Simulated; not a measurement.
This script for a single point in a Gaussian basis of CAlF2NO, SMILES O=C=[N][Al]([F])[F] with the Python package of the program (0.2.0) holds a mistake.

`energy_calf2no.py`:
```python
"""Electronic structure of the CAlF2NO molecule."""

from pathlib import Path

import dft as az

GEOMETRY = """
O     1.59710   -1.60660    1.62770
C     0.97870   -1.22700    0.56770
N     0.36870   -0.87660   -0.51990
Al   -0.58530    0.72060   -0.55550
F    -1.48040    1.19160   -2.09490
F    -0.83670    1.73400    0.92870
"""

calf2no = az.Crystal.molecule()
for line in GEOMETRY.strip().splitlines():
    symbol, *xyz = line.split()
    calf2no = calf2no.atom(symbol, [float(v) for v in xyz])

model = calf2no.calculation()
model = model.basis(gaussian="6-31G*")
model = model.functional("B3LYP")
model = model.orbitals()
result = model.run(nproc=4, runs_dir="calf2no_runs")
r = result.report

for key in ("converged", "free_energy_ev", "reference_energy_ev", "n_frozen", "n_occupied", "n_virtual"):
    print(f"{key:22s} {r[key]}")

lines = Path(r["orbitals_path"]).read_text().splitlines()
field_of = lambda key: [line.split("=")[1].strip() for line in lines if line.startswith(key)]
orbitals = [(27.211386 * float(e), s, float(n)) for e, s, n in zip(field_of("Ene="), field_of("Spin="), field_of("Occup="))]
homo = max(e for e, _, n in orbitals if n > 0.5)
lumo = min(e for e, _, n in orbitals if n < 0.5)
for e, spin, n in sorted(orbitals):
    if homo - 10 < e < lumo + 5:
        print(f"{spin:6s} {e:10.3f} eV  occupation {n:.0f}")
```

Running `python energy_calf2no.py` prints:
```text
Traceback (most recent call last):
  File "energy_calf2no.py", line 25, in <module>
    result = model.run(nproc=4, runs_dir="calf2no_runs")
TypeError: Calculation.run() got an unexpected keyword argument 'nproc'
```

Find the fault and give the corrected script.

The fault: run() has no such keyword. The correction:

```diff
--- before
+++ after
@@ -24,3 +24,3 @@
 model = model.orbitals()
-result = model.run(nproc=4, runs_dir="calf2no_runs")
+result = model.run(runs_dir="calf2no_runs")
 r = result.report
```

After the fix:

`python energy_calf2no.py` gives:
```text
converged              True
free_energy_ev         -16607.978710267962
reference_energy_ev    -16607.978710267962
n_frozen               0
n_occupied             [26, 26]
n_virtual              [68, 68]
Alpha     -15.451 eV  occupation 2
Alpha     -13.879 eV  occupation 2
Alpha     -12.517 eV  occupation 2
Alpha     -12.355 eV  occupation 2
Alpha     -12.340 eV  occupation 2
Alpha     -11.689 eV  occupation 2
Alpha     -10.985 eV  occupation 2
Alpha     -10.891 eV  occupation 2
Alpha     -10.580 eV  occupation 2
Alpha     -10.472 eV  occupation 2
Alpha      -9.328 eV  occupation 2
Alpha      -9.004 eV  occupation 2
Alpha      -2.735 eV  occupation 0
Alpha      -1.645 eV  occupation 0
Alpha      -0.841 eV  occupation 0
Alpha       0.011 eV  occupation 0
Alpha       0.826 eV  occupation 0
Alpha       1.241 eV  occupation 0
```

What to keep in mind:
- Total energies depend on the basis set; only differences at equal settings carry meaning.
- The geometry is a force-field or estimated start, not a minimum of this method, and the basis set is short of its limit.
- Alpha marks a spatial orbital of a restricted run, filled by both spins.
- b3lyp holds the VWN-RPA fit, as in Gaussian; the form of ORCA and Turbomole is b3lyp5.
- Levels such as HOMO and LUMO are orbital energies: with these approximate functionals they aren't the ionisation energy and electron affinity, and their gap isn't the fundamental gap.
- Hardware and time: 2.8 s on 1 thread of Arm Neoverse V1 (shared host), peak memory 0.23 GiB.
